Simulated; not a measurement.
# RhI3 (ReO3 type): one cell under locks on the spin (series 2), part 3 of 3

What does it cost to force the spins of RhI3 (ReO3 type) into other sizes and orders? Cell and atoms stay fixed. This structure was made by substitution into a known type, so it needn't be the compound's stable form.

DFT PBEsol+U (U = 2 eV, J = 0.9 eV on Rh d), plane waves, PAW. The steps go on from the part before.

## 6. Total moment held at first, then free, 4.00 μB per cell

File input.yaml:

```yaml
crystal:
  lattice:
    - [5.76794813, 0.0, 5.76794813]
    - [0.0, 5.76794813, 5.76794813]
    - [0.0, 0.0, 11.53589626]
  atoms:
    - { symbol: Rh, position: [0.0, 0.0, 0.0], spin: 2.0 }
    - { symbol: I, position: [0.5, 0.0, 0.75] }
    - { symbol: I, position: [0.0, 0.0, 0.25] }
    - { symbol: I, position: [0.0, 0.5, 0.75] }
    - { symbol: Rh, position: [0.0, 0.0, 0.5], spin: 2.0 }
    - { symbol: I, position: [0.5, 0.0, 0.25] }
    - { symbol: I, position: [0.0, 0.0, 0.75] }
    - { symbol: I, position: [0.0, 0.5, 0.25] }
basis:
  ecutwfc: 420
  ecutrho_ratio: 4
kpoints:
  mp_grid: { grid: [4, 4, 4] }
hamiltonian:
  xc: pbesol
  hubbard:
    sites:
      - { site: 0, l: d, u: 2.0, j: 0.9 }
      - { site: 4, l: d, u: 2.0, j: 0.9 }
scf:
  occupations: { method: gaussian, width: 0.05 }
  lower_state_search: "off"
  max_iter: 150
output:
  forces: true
  stress: true
  eigenvalues: true
  populations: true
  hubbard: { sites: [{ site: 0, l: d }, { site: 4, l: d }] }
magnetization:
  spin_polarized: true
  initial_magnetization: 4.0
  spin_locking: { lock_magnetization: soft, n_iters: 6 }
```

The lock is temporary (n_iters 6) and is released on the way.

Command:

```bash
$ dft run input.yaml --threads 4 --pin off --max-ram 6144MiB --backend cpu --events-out ev --progress --plain --runs-dir out
```

The log of the run, cut to the lines that bear on the results:

```text
Warning: output.stress: scf.convergence.dr2_threshold = 1e-7 eV (the SCF's general default) is looser than the 8e-10 eV advised for a printed stress (1e-10 eV for each atom of the cell: 8). What an SCF threshold leaves in a stress goes as its square root, and in the free energy as the [...]
Warning: RAYON_NUM_THREADS=4 ignored (pool sized by the plan → 4); use --threads N
[...]
  Rh0 d_4D up     Tr n = 4.4950  λ = 0.756 0.756 0.994 0.994 0.994  [2× z2 0.50 (Eg 1.00) Eg(1.00) | 3× xz 0.33 (T2g 1.00) T2g(1.00)]
  Rh0 d_4D dn     Tr n = 3.7572  λ = 0.572 0.572 0.871 0.871 0.871  [2× z2 0.50 (Eg 1.00) Eg(1.00) | 3× xz 0.33 (T2g 1.00) T2g(1.00)]
  Rh4 d_4D: site group Oh (m-3m)
  Rh4 d_4D up     Tr n = 4.4950  λ = 0.756 0.756 0.994 0.994 0.994  [2× z2 0.50 (Eg 1.00) Eg(1.00) | 3× xz 0.33 (T2g 1.00) T2g(1.00)]
  Rh4 d_4D dn     Tr n = 3.7572  λ = 0.572 0.572 0.871 0.871 0.871  [2× z2 0.50 (Eg 1.00) Eg(1.00) | 3× xz 0.33 (T2g 1.00) T2g(1.00)]
  Tr n, λ and their labels are of the run-group-symmetrised matrices; stabiliser: 96 of 192 elements of G0×{1,Θ} (closed), max defect 2.8e-15 at τ = 1.9e-4
```

Wall time 33 s (4 threads of Arm Neoverse N1, shared host); peak memory 1.4 GiB.

It ends with no gap, pressure -4.9 GPa, moments in spheres Rh 0.75; I 0.21 μB, largest force component 0.00 eV/Å, 96 symmetry operations imposed.

How the shells are filled (orbitals counted by the eigenvalues of the occupation matrices):

```
         shell  channel  electrons  over 0.8  0.2 to 0.8  under 0.2
Rh 4d (atom 1)       up       4.50         3           2          0
Rh 4d (atom 1)     down       3.76         3           2          0
```

## 7. Total moment locked, 2.00 μB per cell

Edit input.yaml of step 6 so:

```diff
@@ -6,3 +6,3 @@
   atoms:
-    - { symbol: Rh, position: [0.0, 0.0, 0.0], spin: 2.0 }
+    - { symbol: Rh, position: [0.0, 0.0, 0.0], spin: 1.0 }
     - { symbol: I, position: [0.5, 0.0, 0.75] }
@@ -10,3 +10,3 @@
     - { symbol: I, position: [0.0, 0.5, 0.75] }
-    - { symbol: Rh, position: [0.0, 0.0, 0.5], spin: 2.0 }
+    - { symbol: Rh, position: [0.0, 0.0, 0.5], spin: 1.0 }
     - { symbol: I, position: [0.5, 0.0, 0.25] }
@@ -37,3 +37,3 @@
   spin_polarized: true
-  initial_magnetization: 4.0
-  spin_locking: { lock_magnetization: soft, n_iters: 6 }
+  initial_magnetization: 2.0
+  spin_locking: { lock_magnetization: hard }
```

The lock stays on to the end, so the result is a constrained state.

Command:

```bash
$ dft run input.yaml --threads 4 --pin off --max-ram 6144MiB --backend cpu --events-out ev --progress --plain --runs-dir out
```

The log of the run, cut to the lines that bear on the results:

```text
Warning: output.stress: scf.convergence.dr2_threshold = 1e-7 eV (the SCF's general default) is looser than the 8e-10 eV advised for a printed stress (1e-10 eV for each atom of the cell: 8). What an SCF threshold leaves in a stress goes as its square root, and in the free energy as the [...]
Warning: RAYON_NUM_THREADS=4 ignored (pool sized by the plan → 4); use --threads N
[...]
  Rh0 d_4D up     Tr n = 4.3501  λ = 0.692 0.692 0.988 0.988 0.988  [2× z2 0.50 (Eg 1.00) Eg(1.00) | 3× xz 0.33 (T2g 1.00) T2g(1.00)]
  Rh0 d_4D dn     Tr n = 3.9249  λ = 0.593 0.593 0.913 0.913 0.913  [2× z2 0.50 (Eg 1.00) Eg(1.00) | 3× xz 0.33 (T2g 1.00) T2g(1.00)]
  Rh4 d_4D: site group Oh (m-3m)
  Rh4 d_4D up     Tr n = 4.3501  λ = 0.692 0.692 0.988 0.988 0.988  [2× z2 0.50 (Eg 1.00) Eg(1.00) | 3× xz 0.33 (T2g 1.00) T2g(1.00)]
  Rh4 d_4D dn     Tr n = 3.9249  λ = 0.593 0.593 0.913 0.913 0.913  [2× z2 0.50 (Eg 1.00) Eg(1.00) | 3× xz 0.33 (T2g 1.00) T2g(1.00)]
  Tr n, λ and their labels are of the run-group-symmetrised matrices; stabiliser: 96 of 192 elements of G0×{1,Θ} (closed), max defect 2.9e-15 at τ = 2.9e-4
```

It took 23 s on 4 threads of Arm Neoverse N1, shared host; peak memory 1.4 GiB.

Result: no gap, pressure -5.1 GPa, moments in spheres Rh 0.43; I 0.12 μB, largest force component 0.00 eV/Å, 96 symmetry operations imposed.

How the shells are filled (orbitals counted by the eigenvalues of the occupation matrices):

```
         shell  channel  electrons  over 0.8  0.2 to 0.8  under 0.2
Rh 4d (atom 1)       up       4.35         3           2          0
Rh 4d (atom 1)     down       3.92         3           2          0
```

## 8. The states in order of energy

This closing draws on all 3 parts.

Energies count from the lowest free state and have the smearing extrapolated to zero; for held moments they are taken at the target, with the constraint's term.

| start | energy (meV/atom) | gap (eV) | pressure (GPa) | largest moment (μB) | SCF cycles | time |
| --- | --- | --- | --- | --- | --- | --- |
| ferromagnetic start, free, symmetry kept, no search (earlier series) | 0.0 | metal | -4.9 | 0.75 | 23 | 40 s |
| total moment held at first, then free, 4.00 μB per cell | 0.0 | metal | -4.9 | 0.75 | 20 | 33 s |
| site moments held (series factor 1.05; the input gives the size) [held] | 0.1 | metal | -4.9 | 0.77 | 33 | 81 s |
| total moment locked, 2.00 μB per cell [held] | 4.1 | metal | -5.1 | 0.43 | 13 | 23 s |
| antiferromagnetic start, free | 6.8 | metal | -5.2 | 0.00 | 50 | 72 s |
| total moment locked at zero, no site moments, 0.00 μB per cell [held] | 6.8 | metal | -5.2 | 0.00 | 10 | 12 s |
| ferrimagnetic site moments held [held] | 9.2 | metal | -5.1 | 0.75 | 43 | 70 s |

The 3 free runs end at 2 energies more than 1 meV/atom apart (states closer than that can still differ), spread over 7 meV/atom; the lowest came from «ferromagnetic start, free, symmetry kept, no search (earlier series)» and 1 more start. The lowest state found need not be the ground state, and the geometry wasn't relaxed for any of them.
